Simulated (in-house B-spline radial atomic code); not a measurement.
# Ac⁷²⁺: excited configurations in jj coupling

Aim: the energies of several excited configurations of Ac⁷²⁺ above a reference configuration, each from its own self-consistent run.

Program: in-house B-spline radial atomic code version 1. Level of theory: Dirac-Hartree-Fock, average of configuration, Fermi nucleus, basis-set limit. These are calculated values, not measurements, unless marked.

**1. Starting point**

| Item | Value |
| --- | --- |
| element | actinium (Z = 89) |
| charge | +72 |
| electrons | 17 |
| configuration | 1s2 2s2 2p6 3s2 3p-2 3p+3 |
| Hamiltonian | Dirac-Coulomb |
| nucleus | Fermi, rms radius 5.670 fm |

In configurations, a minus sign after the shell means j = l − 1/2 and a plus sign j = l + 1/2; the count of electrons follows.

Input settings:

```ini
Z = 89
electrons = 17.0
configuration = 1s2 2s2 2p6 3s2 3p-2 3p+3
hamiltonian = dirac
method = hf
spin_polarised = False
nucleus = fermi
rms_radius = 5.669742287528599
mass_number = 227
atomic_mass = 227.027750594
speed_of_light = 137.035999084
```

From the earlier run of the reference: total energy -19438.860982 hartree. Levels, eight at most:

```csv
orbital,occupation,energy (eV),<r> (bohr)
1s1/2,2,-113771.9,0.01433
2s1/2,2,-26041.7,0.05886
2p1/2,2,-25337.4,0.04788
2p3/2,4,-22017.5,0.05741
3s1/2,2,-10295.2,0.1453
3p1/2,2,-10019.2,0.1359
3p3/2,3,-9141.46,0.1502
```

**2. 1s2 2s2 2p6 3s2 3p+4 6f-1**

The settings differ from step 1 so:

```diff
@@ -2,3 +2,3 @@
 electrons = 17.0
-configuration = 1s2 2s2 2p6 3s2 3p-2 3p+3
+configuration = 1s2 2s2 2p6 3s2 3p+4 6f-1
 hamiltonian = dirac
```

The program writes no log. Results of the run, from its result record (rounded, main fields):

```text
{
  "status": "converged",
  "iterations": 7,
  "energy [hartree]": {"total": -19113.5473546, "kinetic": 23913.8775084, "nuclear": -44492.0009821, "coulomb": 1673.9407928, "exact_exchange": -209.364673583},
  "breit [hartree]": {"gaunt": 29.65367, "retardation": -2.773492, "frequency_dependence": -0.8463204},
  "qed [hartree]": {"self_energy": 29.04274, "uehling": -6.918323, "wichmann_kroll": 0.3537556},
  "recoil [hartree]": 0.03275366,
  "total_with_corrections [hartree]": -19065.0025704,
  "orbitals [hartree, bohr; first row names the columns]": [
    ["name", "occ", "eps", "<r>"],
    ["1s1/2", 2.0, -4190.4531, 0.014325],
    ["2s1/2", 2.0, -963.8357, 0.058783],
    ["2p1/2", 2.0, -937.53755, 0.047885],
    ["2p3/2", 4.0, -816.19736, 0.057266],
    ["3s1/2", 2.0, -382.33273, 0.14484],
    ["3p3/2", 4.0, -340.08147, 0.14955],
    ["6f5/2", 1.0, -75.537826, 0.64102]
  ],
  "sum_r [bohr^k]": {"-1": 500.0199, "1": 1.999935, "2": 0.6489772},
  "energy_minus_base [hartree]": 325.313628,
  "energy_minus_base_with_corrections [hartree]": 324.208257
}
```

Wall time 0.19 s (1 thread, shared host).

energy_minus_base is the energy less that of the reference run.

**3. Configuration 1s2 2s2 2p6 3s1 3p-1 3p+4 7f-1**

The settings differ from step 2 so:

```diff
@@ -2,3 +2,3 @@
 electrons = 17.0
-configuration = 1s2 2s2 2p6 3s2 3p+4 6f-1
+configuration = 1s2 2s2 2p6 3s1 3p-1 3p+4 7f-1
 hamiltonian = dirac
```

Main fields:

```text
{
  "status": "converged",
  "iterations": 7,
  "energy [hartree]": {"total": -19083.5793831, "kinetic": 23878.0158145, "nuclear": -44425.9488999, "coulomb": 1666.37065598, "exact_exchange": -202.016953705},
  "breit [hartree]": {"gaunt": 29.94597, "retardation": -2.809386, "frequency_dependence": -0.8410529},
  "qed [hartree]": {"self_energy": 28.61761, "uehling": -6.819327, "wichmann_kroll": 0.349172},
  "recoil [hartree]": 0.03196997,
  "total_with_corrections [hartree]": -19035.1044242,
  "orbitals [hartree, bohr; first row names the columns]": [
    ["name", "occ", "eps", "<r>"],
    ["1s1/2", 2.0, -4189.8989, 0.014327],
    ["2s1/2", 2.0, -963.60474, 0.058846],
    ["2p1/2", 2.0, -937.85739, 0.047884],
    ["2p3/2", 4.0, -816.15096, 0.057282],
    ["3s1/2", 1.0, -383.30818, 0.14478],
    ["3p1/2", 1.0, -373.05039, 0.13522],
    ["3p3/2", 4.0, -340.04046, 0.14963],
    ["7f5/2", 1.0, -55.379429, 0.90489]
  ],
  "sum_r [bohr^k]": {"-1": 499.2759, "1": 2.254661, "2": 1.105999},
  "energy_minus_base [hartree]": 355.281599,
  "energy_minus_base_with_corrections [hartree]": 354.106404
}
```

It took 0.22 s on 1 thread, shared host.

**4. Configuration 1s2 2s2 2p-2 2p+3 3s2 3p-1 3p+4 5g+1**

The settings differ from step 3 so:

```diff
@@ -2,3 +2,3 @@
 electrons = 17.0
-configuration = 1s2 2s2 2p6 3s1 3p-1 3p+4 7f-1
+configuration = 1s2 2s2 2p-2 2p+3 3s2 3p-1 3p+4 5g+1
 hamiltonian = dirac
```

Main fields:

```text
{
  "status": "converged",
  "iterations": 7,
  "energy [hartree]": {"total": -18704.2635228, "kinetic": 23588.2465962, "nuclear": -43696.4085489, "coulomb": 1593.91380371, "exact_exchange": -190.01537374},
  "breit [hartree]": {"gaunt": 28.3462, "retardation": -2.566432, "frequency_dependence": -0.6646294},
  "qed [hartree]": {"self_energy": 28.9271, "uehling": -6.944581, "wichmann_kroll": 0.3551401},
  "recoil [hartree]": 0.03230859,
  "total_with_corrections [hartree]": -18656.7784212,
  "orbitals [hartree, bohr; first row names the columns]": [
    ["name", "occ", "eps", "<r>"],
    ["1s1/2", 2.0, -4199.3487, 0.014321],
    ["2s1/2", 2.0, -968.20928, 0.058645],
    ["2p1/2", 2.0, -944.31249, 0.047704],
    ["2p3/2", 3.0, -821.7976, 0.057261],
    ["3s1/2", 2.0, -383.45902, 0.14425],
    ["3p1/2", 1.0, -374.26261, 0.13452],
    ["3p3/2", 4.0, -340.73395, 0.14873],
    ["5g9/2", 1.0, -107.11484, 0.37292]
  ],
  "sum_r [bohr^k]": {"-1": 491.0811, "1": 1.803967, "2": 0.3500193},
  "energy_minus_base [hartree]": 734.59746,
  "energy_minus_base_with_corrections [hartree]": 732.432406
}
```

It took 0.23 s on 1 thread, shared host.

**5. 1s2 2s2 2p-2 2p+3 3s2 3p-1 3p+4 7p+1**

The settings differ from step 4 so:

```diff
@@ -2,3 +2,3 @@
 electrons = 17.0
-configuration = 1s2 2s2 2p-2 2p+3 3s2 3p-1 3p+4 5g+1
+configuration = 1s2 2s2 2p-2 2p+3 3s2 3p-1 3p+4 7p+1
 hamiltonian = dirac
```

Main fields:

```text
{
  "status": "converged",
  "iterations": 7,
  "energy [hartree]": {"total": -18654.6426, "kinetic": 23540.2487632, "nuclear": -43575.0116115, "coulomb": 1570.18605612, "exact_exchange": -190.065807778},
  "breit [hartree]": {"gaunt": 28.3813, "retardation": -2.573877, "frequency_dependence": -0.6678196},
  "qed [hartree]": {"self_energy": 28.93156, "uehling": -6.944504, "wichmann_kroll": 0.3551399},
  "recoil [hartree]": 0.03215018,
  "total_with_corrections [hartree]": -18607.1286483,
  "orbitals [hartree, bohr; first row names the columns]": [
    ["name", "occ", "eps", "<r>"],
    ["1s1/2", 2.0, -4200.7316, 0.014321],
    ["2s1/2", 2.0, -969.67689, 0.058647],
    ["2p1/2", 2.0, -945.75753, 0.047707],
    ["2p3/2", 3.0, -823.26759, 0.057263],
    ["3s1/2", 2.0, -384.99998, 0.14425],
    ["3p1/2", 1.0, -375.79934, 0.13452],
    ["3p3/2", 4.0, -342.27357, 0.14871],
    ["7p3/2", 1.0, -57.493857, 0.93793]
  ],
  "sum_r [bohr^k]": {"-1": 489.717, "1": 2.368933, "2": 1.183021},
  "energy_minus_base [hartree]": 784.218382,
  "energy_minus_base_with_corrections [hartree]": 782.082179
}
```

Wall time 0.19 s (1 thread, shared host).

**6. Run with 1s2 2s2 2p-1 2p+4 3s2 3p-1 3p+4 5f-1**

The settings differ from step 5 so:

```diff
@@ -2,3 +2,3 @@
 electrons = 17.0
-configuration = 1s2 2s2 2p-2 2p+3 3s2 3p-1 3p+4 7p+1
+configuration = 1s2 2s2 2p-1 2p+4 3s2 3p-1 3p+4 5f-1
 hamiltonian = dirac
```

Main fields:

```text
{
  "status": "converged",
  "iterations": 15,
  "energy [hartree]": {"total": -18585.4971196, "kinetic": 23139.8243241, "nuclear": -43108.6876235, "coulomb": 1570.07321579, "exact_exchange": -186.707036037},
  "breit [hartree]": {"gaunt": 27.10207, "retardation": -2.58338, "frequency_dependence": -0.8513686},
  "qed [hartree]": {"self_energy": 28.93112, "uehling": -6.886717, "wichmann_kroll": 0.3516634},
  "recoil [hartree]": 0.03305997,
  "total_with_corrections [hartree]": -18539.4006769,
  "orbitals [hartree, bohr; first row names the columns]": [
    ["name", "occ", "eps", "<r>"],
    ["1s1/2", 2.0, -4204.1758, 0.014316],
    ["2s1/2", 2.0, -969.41858, 0.058597],
    ["2p1/2", 1.0, -892.92945, 0.044903],
    ["2p3/2", 4.0, -822.7926, 0.056981],
    ["3s1/2", 2.0, -383.79574, 0.1442],
    ["3p1/2", 1.0, -429.05819, 0.13712],
    ["3p3/2", 4.0, -341.24557, 0.14879],
    ["5f5/2", 1.0, -109.21036, 0.41745]
  ],
  "sum_r [bohr^k]": {"-1": 484.4768, "1": 1.856779, "2": 0.3972061},
  "energy_minus_base [hartree]": 853.363863,
  "energy_minus_base_with_corrections [hartree]": 849.810151
}
```

It took 0.4 s on 1 thread, shared host.

**7. Configuration 1s2 2s2 2p6 3s2 3p-1 3p+4**

The settings differ from step 6 so:

```diff
@@ -2,3 +2,3 @@
 electrons = 17.0
-configuration = 1s2 2s2 2p-1 2p+4 3s2 3p-1 3p+4 5f-1
+configuration = 1s2 2s2 2p6 3s2 3p-1 3p+4
 hamiltonian = dirac
```

Main fields:

```text
{
  "status": "converged",
  "iterations": 7,
  "energy [hartree]": {"total": -19406.803104, "kinetic": 24311.3663098, "nuclear": -45271.5286597, "coulomb": 1766.84852665, "exact_exchange": -213.489280743},
  "breit [hartree]": {"gaunt": 30.46157, "retardation": -2.869959, "frequency_dependence": -0.8328902},
  "qed [hartree]": {"self_energy": 29.10161, "uehling": -6.933277, "wichmann_kroll": 0.3547121},
  "recoil [hartree]": 0.03262382,
  "total_with_corrections [hartree]": -19357.4887238,
  "orbitals [hartree, bohr; first row names the columns]": [
    ["name", "occ", "eps", "<r>"],
    ["1s1/2", 2.0, -4182.3851, 0.014327],
    ["2s1/2", 2.0, -957.68153, 0.058844],
    ["2p1/2", 2.0, -931.41934, 0.047925],
    ["2p3/2", 4.0, -809.96044, 0.05734],
    ["3s1/2", 2.0, -378.63968, 0.14528],
    ["3p1/2", 1.0, -368.84137, 0.13571],
    ["3p3/2", 4.0, -336.12738, 0.15018]
  ],
  "sum_r [bohr^k]": {"-1": 508.7788, "1": 1.498536, "2": 0.2051526},
  "energy_minus_base [hartree]": 32.0578784,
  "energy_minus_base_with_corrections [hartree]": 31.7221039
}
```

Wall time 0.14 s (1 thread, shared host).

**8. The excitation energies**

| net move | configuration | energy above the reference (eV) | with Breit, QED, recoil (eV) | largest <r> (bohr) |
| --- | --- | --- | --- | --- |
| 3p1/2 → 3p3/2 | 1s2 2s2 2p6 3s2 3p-1 3p+4 | 872.34 | 863.20 | 0.150 |
| 2×3p1/2 → 3p3/2, 6f5/2 | 1s2 2s2 2p6 3s2 3p+4 6f-1 | 8852.23 | 8822.16 | 0.641 |
| 3p1/2, 3s → 3p3/2, 7f5/2 | 1s2 2s2 2p6 3s1 3p-1 3p+4 7f-1 | 9667.70 | 9635.73 | 0.905 |
| 2p3/2, 3p1/2 → 3p3/2, 5g9/2 | 1s2 2s2 2p-2 2p+3 3s2 3p-1 3p+4 5g+1 | 19989.4 | 19930.5 | 0.373 |
| 2p3/2, 3p1/2 → 3p3/2, 7p3/2 | 1s2 2s2 2p-2 2p+3 3s2 3p-1 3p+4 7p+1 | 21339.7 | 21281.5 | 0.938 |
| 2p1/2, 3p1/2 → 3p3/2, 5f5/2 | 1s2 2s2 2p-1 2p+4 3s2 3p-1 3p+4 5f-1 | 23221.2 | 23124.5 | 0.417 |

What this shows: At the bottom stands 3p1/2 → 3p3/2 (872.34 eV), at the top 2p1/2, 3p1/2 → 3p3/2, 5f5/2 (23221.2 eV). 4 of them lie more than 2 % above the ionisation threshold that Koopmans' theorem gives (9141.46 eV), where such states can decay by emitting an electron. Two partly filled shells share a symmetry and can mix in the average, which may lower the energy, for: 2p3/2, 3p1/2 → 3p3/2, 7p3/2; 2p1/2, 3p1/2 → 3p3/2, 5f5/2. These are averages over configurations, without correlation, not spectroscopic levels.
